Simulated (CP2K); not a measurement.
# C2H9NSi2 (SMILES C1C[SiH2]N[SiH2]1) at GFN1-xTB

Aim: the vertical ionisation energy of C2H9NSi2 at GFN1-xTB, from 2 runs. 

The results are computed with CP2K 2026.2.

4 further runs of the same task are left out: 1 that didn't finish, 3 set aside as unsound or not needed.

**1. Starting point**

C2H9NSi2: 14 atoms, total charge 0, spin state singlet. SMILES: `C1C[SiH2]N[SiH2]1`. Geometry: relaxed at GFN2-xTB. This is one conformer, not always the lowest.

Bond lengths: C1–C2 1.534 Å, C2–Si3 1.901 Å, Si3–N4 1.734 Å, C1–Si5 1.901 Å, N4–Si5 1.733 Å, C1–H6 1.091 Å, C1–H7 1.091 Å, C2–H8 1.091 Å, C2–H9 1.091 Å, Si3–H10 1.469 Å, Si3–H11 1.467 Å, N4–H12 1.005 Å, Si5–H13 1.466 Å, Si5–H14 1.469 Å. Some angles: C1–C2–Si3 109.1°, C2–C1–Si5 109.0°, C2–Si3–N4 96.5°, Si3–N4–Si5 118.4°, C1–Si5–N4 96.4°, C1–C2–H8 109.0°, C1–C2–H9 110.6°, Si3–C2–H8 108.9°, Si3–C2–H9 112.9°, C2–C1–H6 109.0°.

**2. A single-point energy at GFN1-xTB**

Input file qs.inp:

```
&GLOBAL
 PROJECT qs
 RUN_TYPE ENERGY
 PRINT_LEVEL MEDIUM
&END GLOBAL
&FORCE_EVAL
 METHOD QS
 &DFT
  CHARGE 0
  MULTIPLICITY 1
  # Quickstep
  &QS
   METHOD XTB
   EPS_DEFAULT 1.0E-10
   &XTB
    GFN_TYPE TBLITE
    &TBLITE
     METHOD GFN1
    &END TBLITE
    CHECK_ATOMIC_CHARGES F
   &END XTB
  &END QS
  &POISSON
   PERIODIC NONE
   POISSON_SOLVER ANALYTIC
  &END POISSON
  # self-consistent field
  &SCF
   SCF_GUESS ATOMIC
   EPS_SCF 1.0E-07
   MAX_SCF 150
   ADDED_MOS 2
   &DIAGONALIZATION
    ALGORITHM STANDARD
   &END DIAGONALIZATION
   &MIXING
    METHOD DIRECT_P_MIXING
    ALPHA 0.4
   &END MIXING
   &SMEAR ON
    METHOD FERMI_DIRAC
    ELECTRONIC_TEMPERATURE [K] 300
   &END SMEAR
  &END SCF
  &PRINT
   &MOMENTS
    PERIODIC F
    REFERENCE COM
    MAX_MOMENT 1
   &END MOMENTS
   &MO ON
    ENERGIES T
    OCCUPATION_NUMBERS T
    NDIGITS 6
    &EACH
     QS_SCF 0
    &END EACH
    ADD_LAST NUMERIC
   &END MO
   &HIRSHFELD OFF
   &END HIRSHFELD
  &END PRINT
 &END DFT
 &SUBSYS
  # vacuum box
  &CELL
   ABC [angstrom] 20.1 20.4 20.8
   PERIODIC NONE
  &END CELL
  &COORD
   C     -0.639500     1.181990     0.156520
   C     -0.359210     0.188220     1.290470
   Si     0.994240    -1.024620     0.732490
   N      0.669150    -0.911540    -0.966610
   Si    -0.458410     0.287320    -1.511000
   H      0.092530     1.990180     0.204240
   H     -1.617710     1.646600     0.287220
   H     -1.270400    -0.372870     1.503910
   H     -0.103370     0.717650     2.209470
   H      2.355240    -0.569140     1.046510
   H      0.788520    -2.395240     1.212190
   H      1.120270    -1.528500    -1.618630
   H      0.135180     1.117280    -2.564130
   H     -1.706530    -0.327330    -1.982650
  &END COORD
  &TOPOLOGY
   &CENTER_COORDINATES
   &END CENTER_COORDINATES
  &END TOPOLOGY
 &END SUBSYS
&END FORCE_EVAL
```

Launch:

```bash
$ OMP_NUM_THREADS=1 cp2k.psmp qs.inp > qs.out
```

The log of the run:

```text
CP2K| version string:                                       CP2K version 2026.2
[...]
 GLOBAL| Method name                                                        CP2K
[...]
 GLOBAL| Run type                                                         ENERGY
[...]
                             - Atoms:                                         14
[...]
                             - Spherical basis functions:                     48
[...]
 Number of electrons:                                                         30
[...]
  *** SCF run converged in    14 steps ***
[...]
  Fermi energy:                                                -0.22227597885670
[...]
 TB_DIPOLE| Moment [Debye]          0.21524049      -0.29537900      -0.31203185
 TB_DIPOLE| Derivative [a.u.]       0.00000000       0.00000000       0.00000000
[...]
 ENERGY| Total FORCE_EVAL ( QS ) energy [hartree]            -16.048815749827885
[...]
```

It took 1 s on 1 thread of Intel Xeon Platinum 8488C (Sapphire Rapids), shared host; peak memory 0.19 GiB.

**3. The doublet cation at the same level**

Input file gas.inp:

```
&GLOBAL
  PROJECT gas
  RUN_TYPE ENERGY
  PRINT_LEVEL MEDIUM
&END GLOBAL

&FORCE_EVAL
  METHOD Quickstep
  &DFT
    CHARGE 1
    MULTIPLICITY 2
    UKS T
    ! Quickstep
    &QS
      METHOD XTB
      EPS_DEFAULT 1.0E-10
      &XTB
        GFN_TYPE TBLITE
        &TBLITE
          METHOD GFN1
        &END TBLITE
        CHECK_ATOMIC_CHARGES F
      &END XTB
    &END QS
    ! isolated system
    &POISSON
      PERIODIC NONE
      POISSON_SOLVER ANALYTIC
    &END POISSON
    &SCF
      SCF_GUESS ATOMIC
      EPS_SCF 1.0E-07
      MAX_SCF 150
      ADDED_MOS 8
      &DIAGONALIZATION
        ALGORITHM STANDARD
      &END DIAGONALIZATION
      &MIXING
        METHOD DIRECT_P_MIXING
        ALPHA 0.4
      &END MIXING
      &SMEAR ON
        METHOD FERMI_DIRAC
        ELECTRONIC_TEMPERATURE [K] 300
      &END SMEAR
    &END SCF
    &PRINT
      &MOMENTS
        PERIODIC F
        REFERENCE COM
        MAX_MOMENT 1
      &END MOMENTS
      &MO ON
        ENERGIES T
        OCCUPATION_NUMBERS T
        NDIGITS 6
        &EACH
          QS_SCF 0
        &END EACH
        ADD_LAST NUMERIC
      &END MO
      &HIRSHFELD OFF
      &END HIRSHFELD
    &END PRINT
  &END DFT
  &SUBSYS
    ! box in angstrom
    &CELL
      ABC 20.1 20.4 20.8
      PERIODIC NONE
    &END CELL
    &COORD
      C     -0.639500     1.181990     0.156520
      C     -0.359210     0.188220     1.290470
      Si     0.994240    -1.024620     0.732490
      N      0.669150    -0.911540    -0.966610
      Si    -0.458410     0.287320    -1.511000
      H      0.092530     1.990180     0.204240
      H     -1.617710     1.646600     0.287220
      H     -1.270400    -0.372870     1.503910
      H     -0.103370     0.717650     2.209470
      H      2.355240    -0.569140     1.046510
      H      0.788520    -2.395240     1.212190
      H      1.120270    -1.528500    -1.618630
      H      0.135180     1.117280    -2.564130
      H     -1.706530    -0.327330    -1.982650
    &END COORD
    &TOPOLOGY
      &CENTER_COORDINATES
      &END CENTER_COORDINATES
    &END TOPOLOGY
  &END SUBSYS
&END FORCE_EVAL
```

Launch:

```bash
$ OMP_NUM_THREADS=1 cp2k.psmp gas.inp > gas.out
```

The log of the run:

```text
CP2K| version string:                                       CP2K version 2026.2
[...]
 GLOBAL| Method name                                                        CP2K
[...]
 GLOBAL| Run type                                                         ENERGY
[...]
                             - Atoms:                                         14
[...]
                             - Spherical basis functions:                     48
[...]
 Number of electrons:                                                         15
[...]
  *** SCF run converged in    24 steps ***
[...]
  Fermi energy:                                                -0.59492534010440
[...]
 TB_DIPOLE| Moment [Debye]         -0.32486829       0.44068355       0.46705418
 TB_DIPOLE| Derivative [a.u.]       0.00000000       0.00000000       0.00000000
[...]
 ENERGY| Total FORCE_EVAL ( QS ) energy [hartree]            -15.551198929469349
[...]
```

Wall time 1.2 s (1 thread of Intel Xeon Platinum 8488C (Sapphire Rapids), shared host); peak memory 0.19 GiB.

**4. Results**

Level: GFN1-xTB.

| quantity | value |
| --- | --- |
| singlet C2H9NSi2: total energy | -16.04882 Eh |
| singlet C2H9NSi2: dipole moment (from atomic charges alone) | 0.48 D |
| singlet C2H9NSi2: HOMO energy | -11.00 eV |
| singlet C2H9NSi2: LUMO energy | -5.14 eV |
| singlet C2H9NSi2: HOMO–LUMO gap | 5.86 eV |
| doublet cation: total energy | -15.55120 Eh |
| doublet cation: HOMO energy (highest over α and β) | -16.30 eV |
| doublet cation: LUMO energy (lowest over α and β) | -16.09 eV |
| vertical ionisation energy (to the doublet cation) | 13.541 eV |

In words: Removing an electron at fixed nuclei costs 13.54 eV (1306 kJ/mol). No empirical shift is applied, and without it xTB methods put this difference several eV too high. The dipole (singlet C2H9NSi2) comes from point charges on the atoms alone, without atomic dipoles, so it is partial.
